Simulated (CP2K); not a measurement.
# PM6 run of BCNCl2 (BCl2(CN))

What is the energy difference between two shapes of BCNCl2 (BCl2(CN)) at PM6? Input form: an ASE script.

The calculation is run with CP2K 2026.2.

### Step 1. The structure to begin with

BCNCl2: 5 atoms, total charge 0, spin state singlet. As SMILES, `N#CB(Cl)Cl`. Geometry: relaxed at GFN2-xTB.

Bond lengths: B1–Cl2 1.711 Å, B1–Cl3 1.712 Å, B1–C4 1.530 Å, C4–N5 1.147 Å. Angles: Cl2–B1–Cl3 121.4°, Cl2–B1–C4 119.4°, Cl3–B1–C4 119.3°, B1–C4–N5 179.9°.

### Step 2. Energy and gradient at PM6

The input, molecule.xyz:

```xyz
5

B      0.253340     0.438150     0.006010
Cl     1.963610     0.419120     0.054330
Cl    -0.620890     1.910200    -0.020890
C     -0.511540    -0.887200    -0.013590
N     -1.084520    -1.880260    -0.025860
```

The input, run.py:

```python
import numpy as np
from ase.io import read
from ase.calculators.cp2k import CP2K

atoms = read("molecule.xyz")
atoms.set_cell([11.0, 11.8, 8.1])
atoms.center()
cp2k_input = """
&FORCE_EVAL
    METHOD QUICKSTEP
    &DFT
        CHARGE 0
        MULTIPLICITY 1
        &QS
            METHOD PM6
            EPS_DEFAULT 1.0E-10
            &SE
                &COULOMB
                    CUTOFF [angstrom] 50
                    RC_RANGE [angstrom] 0
                &END COULOMB
                &EXCHANGE
                    CUTOFF [angstrom] 50
                    RC_RANGE [angstrom] 0
                &END EXCHANGE
            &END SE
        &END QS
        &POISSON
            PERIODIC NONE
            POISSON_SOLVER ANALYTIC
        &END POISSON
        &SCF
            SCF_GUESS ATOMIC
            EPS_SCF 1.0E-07
            MAX_SCF 80
            ADDED_MOS 4
            &DIAGONALIZATION
                ALGORITHM STANDARD
            &END DIAGONALIZATION
            &MIXING
                METHOD DIRECT_P_MIXING
                ALPHA 0.4
            &END MIXING
        &END SCF
        &PRINT
            &MOMENTS
                PERIODIC F
                REFERENCE COM
                MAX_MOMENT 1
            &END MOMENTS
            &MO ON
                ENERGIES T
                OCCUPATION_NUMBERS T
                NDIGITS 6
                &EACH
                    QS_SCF 0
                &END EACH
                ADD_LAST NUMERIC
            &END MO
            &HIRSHFELD OFF
            &END HIRSHFELD
        &END PRINT
    &END DFT
    &SUBSYS
    &END SUBSYS
&END FORCE_EVAL
"""
calculator = CP2K(command="cp2k.psmp -s", label="gas", inp=cp2k_input, basis_set=None, basis_set_file=None, potential_file=None, pseudo_potential=None, xc=None, cutoff=None, max_scf=None, charge=None, uks=False,
            force_eval_method=None, print_level="LOW", poisson_solver=None, stress_tensor=False)
atoms.calc = calculator
e = atoms.get_potential_energy()
f = atoms.get_forces()
print(f"energy = {e:.6f} eV")
print("forces (eV/angstrom):")
for s, v in zip(atoms.get_chemical_symbols(), f):
    print(f"{s:2s} {v[0]:10.5f} {v[1]:10.5f} {v[2]:10.5f}")
```

Started as:

```
$ OMP_NUM_THREADS=1 python run.py
```

Standard output:

```text
energy = -867.551584 eV
forces (eV/angstrom):
B    -0.07689   -0.08550   -0.00617
Cl    0.28482    0.01744    0.00836
Cl   -0.11381    0.23306   -0.00322
C     0.38946    0.67226    0.01551
N    -0.48358   -0.83726   -0.01447
```

gas.out, cut to the lines that bear on the results:

```text
CP2K| version string:                                       CP2K version 2026.2
[...]
 GLOBAL| Method name                                                        CP2K
[...]
 GLOBAL| Run type                                                   ENERGY_FORCE
[...]
 *** WARNING in qs_kind_types.F:2264 :: Information provided in the input ***
 *** file regarding BASIS for KIND <B> will be ignored!                   ***
 *** WARNING in qs_kind_types.F:2264 :: Information provided in the input ***
 *** file regarding BASIS for KIND <Cl> will be ignored!                  ***
 *** WARNING in qs_kind_types.F:2264 :: Information provided in the input ***
 *** file regarding BASIS for KIND <C> will be ignored!                   ***
 *** WARNING in qs_kind_types.F:2264 :: Information provided in the input ***
 *** file regarding BASIS for KIND <N> will be ignored!                   ***
[...]
                             - Atoms:                                          5
[...]
                             - Spherical basis functions:                     30
[...]
 Number of electrons:                                                         26
[...]
     1 P_Mix/Diag. 0.40E+00    0.0     0.96549890       -27.7667757313 -2.78E+01
[...]
    20 DIIS/Diag.  0.42E-07    0.0     0.00000004       -31.8819354741 -4.26E-14
  *** SCF run converged in    20 steps ***
  Core-core repulsion energy [eV]:                           1358.45036220451448
  Core Hamiltonian energy [eV]:                             -1366.00382665174106
  Two-electron integral energy [eV]:                        -1719.99623965842466
  Electronic energy [eV]:                                   -2226.00194648095339
  Total energy [eV]:                                         -867.55158427643869
  Atomic reference energy [eV]:                               866.21785412080590
  Heat of formation [kcal/mol]:                               -30.75655048565225
[...]
 SE_DIPOLE| Moment [Debye]         -1.15035949      -1.97524253      -0.02731631
 SE_DIPOLE| Derivative [a.u.]       0.00000000       0.00000000       0.00000000
 ENERGY| Total FORCE_EVAL ( QS ) energy [hartree]            -31.881935474127381
[...]
```

Wall time 1.9 s (1 thread of Intel Xeon Platinum 8488C (Sapphire Rapids), shared host); peak memory 0.19 GiB.

### Step 3. The distorted shape

The input, molecule.xyz:

```xyz
5

B      0.223841     0.440876     0.014579
Cl     1.989816     0.442651     0.053692
Cl    -0.660953     1.927610    -0.023209
C     -0.493751    -0.892120    -0.002806
N     -1.109417    -1.890518    -0.054043
```

The input, run.py:

```python
import numpy as np
from ase.io import read
from ase.calculators.cp2k import CP2K

atoms = read("molecule.xyz")
atoms.set_cell([11.1, 11.8, 8.1])
atoms.center()
cp2k_input = """
&FORCE_EVAL
  METHOD QS
  &DFT
    CHARGE 0
    MULTIPLICITY 1
    # Quickstep
    &QS
      METHOD PM6
      EPS_DEFAULT 1.0E-10
      &SE
        &COULOMB
          CUTOFF [angstrom] 50
          RC_RANGE [angstrom] 0
        &END COULOMB
        &EXCHANGE
          CUTOFF [angstrom] 50
          RC_RANGE [angstrom] 0
        &END EXCHANGE
      &END SE
    &END QS
    # isolated system
    &POISSON
      PERIODIC NONE
      POISSON_SOLVER ANALYTIC
    &END POISSON
    &SCF
      SCF_GUESS ATOMIC
      EPS_SCF 1.0E-07
      MAX_SCF 80
      ADDED_MOS 4
      &DIAGONALIZATION
        ALGORITHM STANDARD
      &END DIAGONALIZATION
      &MIXING
        METHOD DIRECT_P_MIXING
        ALPHA 0.4
      &END MIXING
    &END SCF
    # extra output
    &PRINT
      &MOMENTS
        PERIODIC F
        REFERENCE COM
        MAX_MOMENT 1
      &END MOMENTS
      &MO ON
        ENERGIES T
        OCCUPATION_NUMBERS T
        NDIGITS 6
        &EACH
          QS_SCF 0
        &END EACH
        ADD_LAST NUMERIC
      &END MO
      &HIRSHFELD OFF
      &END HIRSHFELD
    &END PRINT
  &END DFT
  # atoms, cell and kinds
  &SUBSYS
  &END SUBSYS
&END FORCE_EVAL
"""
cp2k = CP2K(command="cp2k.psmp -s", label="calc", inp=cp2k_input, basis_set=None, basis_set_file=None, potential_file=None, pseudo_potential=None, xc=None, cutoff=None, max_scf=None, charge=None, uks=False,
            force_eval_method=None, print_level="LOW", poisson_solver=None, stress_tensor=False)
atoms.calc = cp2k
e = atoms.get_potential_energy()
f = atoms.get_forces()
print(f"energy = {e:.6f} eV")
print("forces (eV/angstrom):")
for s, v in zip(atoms.get_chemical_symbols(), f):
    print(f"{s:2s} {v[0]:10.5f} {v[1]:10.5f} {v[2]:10.5f}")
```

Started as:

```
$ OMP_NUM_THREADS=1 python run.py
```

Standard output:

```text
energy = -867.498914 eV
forces (eV/angstrom):
B     1.13551    0.59574    0.04422
Cl   -0.97306    0.06817   -0.01571
Cl    0.20610   -0.30513    0.01518
C    -1.69134   -2.26325   -0.20187
N     1.32279    1.90447    0.15818
```

calc.out, cut to the lines that bear on the results:

```text
CP2K| version string:                                       CP2K version 2026.2
[...]
 GLOBAL| Method name                                                        CP2K
[...]
 GLOBAL| Run type                                                   ENERGY_FORCE
[...]
 *** WARNING in qs_kind_types.F:2264 :: Information provided in the input ***
 *** file regarding BASIS for KIND <B> will be ignored!                   ***
 *** WARNING in qs_kind_types.F:2264 :: Information provided in the input ***
 *** file regarding BASIS for KIND <Cl> will be ignored!                  ***
 *** WARNING in qs_kind_types.F:2264 :: Information provided in the input ***
 *** file regarding BASIS for KIND <C> will be ignored!                   ***
 *** WARNING in qs_kind_types.F:2264 :: Information provided in the input ***
 *** file regarding BASIS for KIND <N> will be ignored!                   ***
[...]
                             - Atoms:                                          5
[...]
                             - Spherical basis functions:                     30
[...]
 Number of electrons:                                                         26
[...]
     1 P_Mix/Diag. 0.40E+00    0.0     0.96057549       -27.8291217370 -2.78E+01
[...]
    20 DIIS/Diag.  0.40E-07    0.0     0.00000003       -31.8799998724 -2.84E-14
  *** SCF run converged in    20 steps ***
  Core-core repulsion energy [eV]:                           1343.86420547412695
  Core Hamiltonian energy [eV]:                             -1365.95751748478938
  Two-electron integral energy [eV]:                        -1690.81120372787973
  Electronic energy [eV]:                                   -2211.36311934872947
  Total energy [eV]:                                         -867.49891387460229
  Atomic reference energy [eV]:                               866.21785412080590
  Heat of formation [kcal/mol]:                               -29.54194206854360
[...]
 SE_DIPOLE| Moment [Debye]         -0.74462038      -1.86105030      -0.06452612
 SE_DIPOLE| Derivative [a.u.]       0.00000000       0.00000000       0.00000000
 ENERGY| Total FORCE_EVAL ( QS ) energy [hartree]            -31.879999872391203
[...]
```

Run time: 1.6 s. Hardware: 1 thread of Intel Xeon Platinum 8488C (Sapphire Rapids), shared host; peak memory 0.19 GiB.

### Step 4. What came out

At PM6:

| quantity | value |
| --- | --- |
| first shape: total energy | -31.88194 Eh |
| first shape: dipole moment | 2.29 D |
| first shape: HOMO energy | -11.72 eV |
| first shape: LUMO energy | -1.33 eV |
| first shape: HOMO–LUMO gap | 10.39 eV |
| first shape: heat of formation | -30.8 kcal/mol |
| distorted shape: total energy | -31.88000 Eh |
| distorted shape: dipole moment | 2.01 D |
| distorted shape: HOMO energy | -11.78 eV |
| distorted shape: LUMO energy | -1.46 eV |
| distorted shape: HOMO–LUMO gap | 10.32 eV |
| distorted shape: heat of formation | -29.5 kcal/mol |
| energy change with the atoms displaced | 0.053 eV |

With the atoms displaced the energy rises by 0.05 eV (1.2 kcal/mol). The first shape isn't relaxed at this level, so the change isn't measured from a minimum.
